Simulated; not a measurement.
Nudged elastic band run: Si₁₀GeO₂₄, charge +2

Input:

```yaml
crystal:
  lattice:
    - [-2.2915, 3.968994, 5.189]
    - [4.583, 0.0, 5.189]
    - [4.583, 7.937989, 0.0]
  atoms:
    - { symbol: Si, position: [0.96146181, 0.37862094, 0.02841629] }
    - { symbol: Si, position: [0.57792977, 0.10374895, 0.92918065] }
    - { symbol: Si, position: [-0.02361179, -0.01929642, 0.30242986] }
    - { symbol: O, position: [0.08980719, 0.15398484, 0.14176634] }
    - { symbol: O, position: [0.99763975, 0.59133491, 0.03854241] }
    - { symbol: O, position: [0.30871243, 0.61850727, 0.14285645] }
    - { symbol: O, position: [0.42524021, 0.30951766, 1.00211951] }
    - { symbol: O, position: [0.54476874, 0.9037968, 0.08739796] }
    - { symbol: O, position: [0.18766631, 0.87690703, 0.37381995] }
    - { symbol: Si, position: [0.94825603, 0.40034456, 0.51464718] }
    - { symbol: Si, position: [0.53275525, 0.1253844, 0.45617107] }
    - { symbol: Si, position: [0.01439713, 0.00340118, 0.7684802] }
    - { symbol: O, position: [0.07759168, 0.1719706, 0.5983212] }
    - { symbol: O, position: [0.97175083, 0.59290926, 0.56123951] }
    - { symbol: O, position: [0.31217625, 0.60264167, 0.66974306] }
    - { symbol: O, position: [0.4309886, 0.38691422, 0.48734749] }
    - { symbol: O, position: [0.48646216, 0.91429643, 0.58471726] }
    - { symbol: O, position: [0.2001655, 0.90372138, 0.861313] }
    - { symbol: Ge, position: [0.35242462, 1.02886129, 0.2285774] }
    - { symbol: Si, position: [0.06116867, 0.62449138, 0.18005973] }
    - { symbol: O, position: [0.58956022, 0.48085023, 0.44492543] }
    - { symbol: O, position: [0.43506195, 0.17208015, 0.30818068] }
    - { symbol: O, position: [0.78186741, 0.1062794, 0.41727543] }
    - { symbol: O, position: [0.90381365, 0.83820392, 0.23421216] }
    - { symbol: O, position: [0.01433468, 0.42218738, 0.32747463] }
    - { symbol: O, position: [0.67802137, 0.41006981, 0.57330886] }
    - { symbol: Si, position: [0.45080652, 0.87294115, 0.77622565] }
    - { symbol: Si, position: [0.06939188, 0.59724671, 0.69975946] }
    - { symbol: Si, position: [0.51041265, 0.49007587, 0.02906563] }
    - { symbol: O, position: [0.58738454, 0.64380686, 0.85558386] }
    - { symbol: O, position: [0.51069881, 0.07484011, 0.78816056] }
    - { symbol: O, position: [0.81185003, 0.1339576, 0.87852077] }
    - { symbol: O, position: [0.93753341, 0.82853821, 0.73494871] }
    - { symbol: O, position: [0.04436513, 0.38114436, 0.84101825] }
    - { symbol: O, position: [0.71510312, 0.37786889, 0.10531789] }
total_charge: 2
basis:
  ecutwfc: 420.0
kpoints:
  mp_grid: { grid: [2, 2, 2] }
hamiltonian:
  xc: pbe
  pseudopotentials: { kind: paw, paw: { folder: soft_1 } }
scf:
  occupations: { method: gaussian, width: 0.05 }
  lower_state_search: "off"
  max_iter: 80
neb:
  images: 3
  f_tol: 0.05
  max_iterations: 20
  order_check: false
  max_displacement: 0.5
  optimiser: fire
  final_atoms:
    - { symbol: Si, position: [0.96253558, 0.34981137, 0.05510194] }
    - { symbol: Si, position: [0.54706166, 0.11902875, 0.94905357] }
    - { symbol: Si, position: [0.04157437, -0.04839251, 0.30985241] }
    - { symbol: O, position: [0.10648992, 0.12971461, 0.14560329] }
    - { symbol: O, position: [0.99394937, 0.56690375, 0.06677278] }
    - { symbol: O, position: [0.32122854, 0.63252955, 0.13502206] }
    - { symbol: O, position: [0.41613473, 0.33683749, 0.99433957] }
    - { symbol: O, position: [0.54189116, 0.89175039, 0.11596852] }
    - { symbol: O, position: [0.24179201, 0.81777326, 0.3933214] }
    - { symbol: Si, position: [0.90629407, 0.41706429, 0.51205055] }
    - { symbol: Si, position: [0.57961392, 0.11514256, 0.43989054] }
    - { symbol: Si, position: [-0.02462014, -0.00623339, 0.78670908] }
    - { symbol: O, position: [-0.05679292, 0.18637242, 0.63302292] }
    - { symbol: O, position: [0.96557388, 0.57464457, 0.57847478] }
    - { symbol: O, position: [0.29053906, 0.56288528, 0.68685871] }
    - { symbol: O, position: [0.418187, 0.34395512, 0.44145656] }
    - { symbol: O, position: [0.49896988, 0.92443945, 0.57672205] }
    - { symbol: O, position: [0.19317882, 0.9085987, 0.8404661] }
    - { symbol: Ge, position: [0.41200988, 0.57486132, 0.48709879] }
    - { symbol: Si, position: [0.0849841, 0.59478861, 0.19691154] }
    - { symbol: O, position: [0.56821303, 0.89641625, 0.25031326] }
    - { symbol: O, position: [0.52747702, 0.09393275, 0.2651352] }
    - { symbol: O, position: [0.8276453, 0.08568864, 0.41667131] }
    - { symbol: O, position: [0.94349037, 0.80601932, 0.25987224] }
    - { symbol: O, position: [0.07645867, 0.38480546, 0.34410886] }
    - { symbol: O, position: [0.67891844, 0.54098473, 0.4675502] }
    - { symbol: Si, position: [0.44317238, 0.88224193, 0.76986576] }
    - { symbol: Si, position: [0.03726552, 0.57669191, 0.72891415] }
    - { symbol: Si, position: [0.51757261, 0.49955223, 0.02273482] }
    - { symbol: O, position: [0.58416237, 0.65284184, 0.84826777] }
    - { symbol: O, position: [0.48921532, 0.07053869, 0.81431575] }
    - { symbol: O, position: [0.79439959, 0.08160973, 0.93614542] }
    - { symbol: O, position: [0.90840899, 0.80438327, 0.76718512] }
    - { symbol: O, position: [0.01575131, 0.36132062, 0.86718772] }
    - { symbol: O, position: [0.70438782, 0.38003011, 0.11846897] }
```

Command:

```bash
$ dft run input.yaml --threads 2 --pin off --max-ram 5120MiB --backend cpu --events-out ev --progress --plain --runs-dir out
```

Output, in part (warnings, iteration lines):

```
NEB end point (image 0): max|allowed force component| = 1.704e-2 eV/Å (the criterion of neb.relax_end_points is 1.000e-2)
NEB end point (image 4): max|allowed force component| = 1.760e-2 eV/Å (the criterion of neb.relax_end_points is 1.000e-2)
NEB iter   1: max|band force component| = 9.026e1 eV/Å  barrier→ = 38.3939 eV  barrier← = 39.9057 eV  Δτ_max = 0.5000 Å  (79 SCF iters)
NEB iter   2: max|band force component| = 7.510e1 eV/Å  barrier→ = 30.2955 eV  barrier← = 31.8073 eV  Δτ_max = 0.3541 Å  (63 SCF iters)
NEB iter   3: max|band force component| = 1.115e1 eV/Å  barrier→ = 7.8034 eV  barrier← = 9.3152 eV  Δτ_max = 0.0153 Å  (57 SCF iters)
NEB iter   4: max|band force component| = 9.429e0 eV/Å  barrier→ = 7.4202 eV  barrier← = 8.9320 eV  Δτ_max = 0.0281 Å  (43 SCF iters)
NEB iter   5: max|band force component| = 6.651e0 eV/Å  barrier→ = 6.8473 eV  barrier← = 8.3591 eV  Δτ_max = 0.0367 Å  (47 SCF iters)
NEB iter   6: max|band force component| = 5.053e0 eV/Å  barrier→ = 6.3066 eV  barrier← = 7.8184 eV  Δτ_max = 0.0403 Å  (49 SCF iters)
NEB iter   7: max|band force component| = 4.030e0 eV/Å  barrier→ = 5.9213 eV  barrier← = 7.4331 eV  Δτ_max = 0.0383 Å  (51 SCF iters)
NEB iter   8: max|band force component| = 3.075e0 eV/Å  barrier→ = 5.6955 eV  barrier← = 7.2073 eV  Δτ_max = 0.0360 Å  (51 SCF iters)
NEB iter   9: max|band force component| = 3.356e0 eV/Å  barrier→ = 5.5479 eV  barrier← = 7.0597 eV  Δτ_max = 0.0394 Å  (52 SCF iters)
NEB iter  10: max|band force component| = 4.064e0 eV/Å  barrier→ = 5.3578 eV  barrier← = 6.8696 eV  Δτ_max = 0.0412 Å  (52 SCF iters)
NEB iter  11: max|band force component| = 3.635e0 eV/Å  barrier→ = 5.0630 eV  barrier← = 6.5748 eV  Δτ_max = 0.0418 Å  (52 SCF iters)
NEB iter  12: max|band force component| = 2.801e0 eV/Å  barrier→ = 4.7066 eV  barrier← = 6.2184 eV  Δτ_max = 0.0470 Å  (55 SCF iters)
NEB iter  13: max|band force component| = 4.284e0 eV/Å  barrier→ = 4.4109 eV  barrier← = 5.9227 eV  Δτ_max = 0.0086 Å  (56 SCF iters)
NEB iter  14: max|band force component| = 3.294e0 eV/Å  barrier→ = 4.3604 eV  barrier← = 5.8722 eV  Δτ_max = 0.0153 Å  (44 SCF iters)
NEB iter  15: max|band force component| = 2.208e0 eV/Å  barrier→ = 4.2690 eV  barrier← = 5.7808 eV  Δτ_max = 0.0189 Å  (47 SCF iters)
NEB iter  16: max|band force component| = 1.712e0 eV/Å  barrier→ = 4.1527 eV  barrier← = 5.6645 eV  Δτ_max = 0.0193 Å  (49 SCF iters)
NEB iter  17: max|band force component| = 1.365e0 eV/Å  barrier→ = 4.0286 eV  barrier← = 5.5404 eV  Δτ_max = 0.0218 Å  (51 SCF iters)
NEB iter  18: max|band force component| = 1.679e0 eV/Å  barrier→ = 3.9092 eV  barrier← = 5.4210 eV  Δτ_max = 0.0232 Å  (48 SCF iters)
NEB iter  19: max|band force component| = 1.942e0 eV/Å  barrier→ = 3.7961 eV  barrier← = 5.3079 eV  Δτ_max = 0.0252 Å  (49 SCF iters)
NEB iter  20: max|band force component| = 1.869e0 eV/Å  barrier→ = 3.6668 eV  barrier← = 5.1786 eV  Δτ_max = 0.0289 Å  (51 SCF iters)
Error: NEB band did not converge after 20 iterations: max|band force component| = 1.87e0 eV/Å (threshold 5.0e-2); raise `neb.max_iterations` in a new run, which can start from the last band evaluated (`neb.initial_path`, with `crystal.atoms` and `neb.final_atoms` set to its first and last images), …
```

It did not converge within its limit. The band didn't meet its force threshold, so its energies are provisional: the largest band force was still 1.87 eV/Å, and over the last iterations the top moved between 3.67 and 3.91 eV. Limits of this set-up: coarse k mesh, no spin, though dangling bonds at a vacancy may carry it, a small cell, in which the defect meets its images, charged cell in a uniform background, uncorrected.

Final band (atoms are numbered from 1 in the order of the input):

```json
{"image": "0", "path coordinate (Å)": "0.00", "energy (eV)": "0.00", "Si2–Ge19 (Å)": "2.65", "Si3–Ge19 (Å)": "2.57", "O4–Ge19 (Å)": "2.03"}
{"image": "1", "path coordinate (Å)": "1.38", "energy (eV)": "1.12", "Si2–Ge19 (Å)": "2.98", "Si3–Ge19 (Å)": "2.79", "O4–Ge19 (Å)": "2.77"}
{"image": "2", "path coordinate (Å)": "2.81", "energy (eV)": "3.67", "Si2–Ge19 (Å)": "3.52", "Si3–Ge19 (Å)": "2.91", "O4–Ge19 (Å)": "3.30"}
{"image": "3", "path coordinate (Å)": "4.24", "energy (eV)": "2.29", "Si2–Ge19 (Å)": "4.40", "Si3–Ge19 (Å)": "3.25", "O4–Ge19 (Å)": "4.03"}
{"image": "4", "path coordinate (Å)": "5.64", "energy (eV)": "-1.51", "Si2–Ge19 (Å)": "4.53", "Si3–Ge19 (Å)": "3.37", "O4–Ge19 (Å)": "4.46"}
```

Run time: 24 min on 2 threads of Arm Neoverse V1 (shared host), peak memory 1.6 GiB.
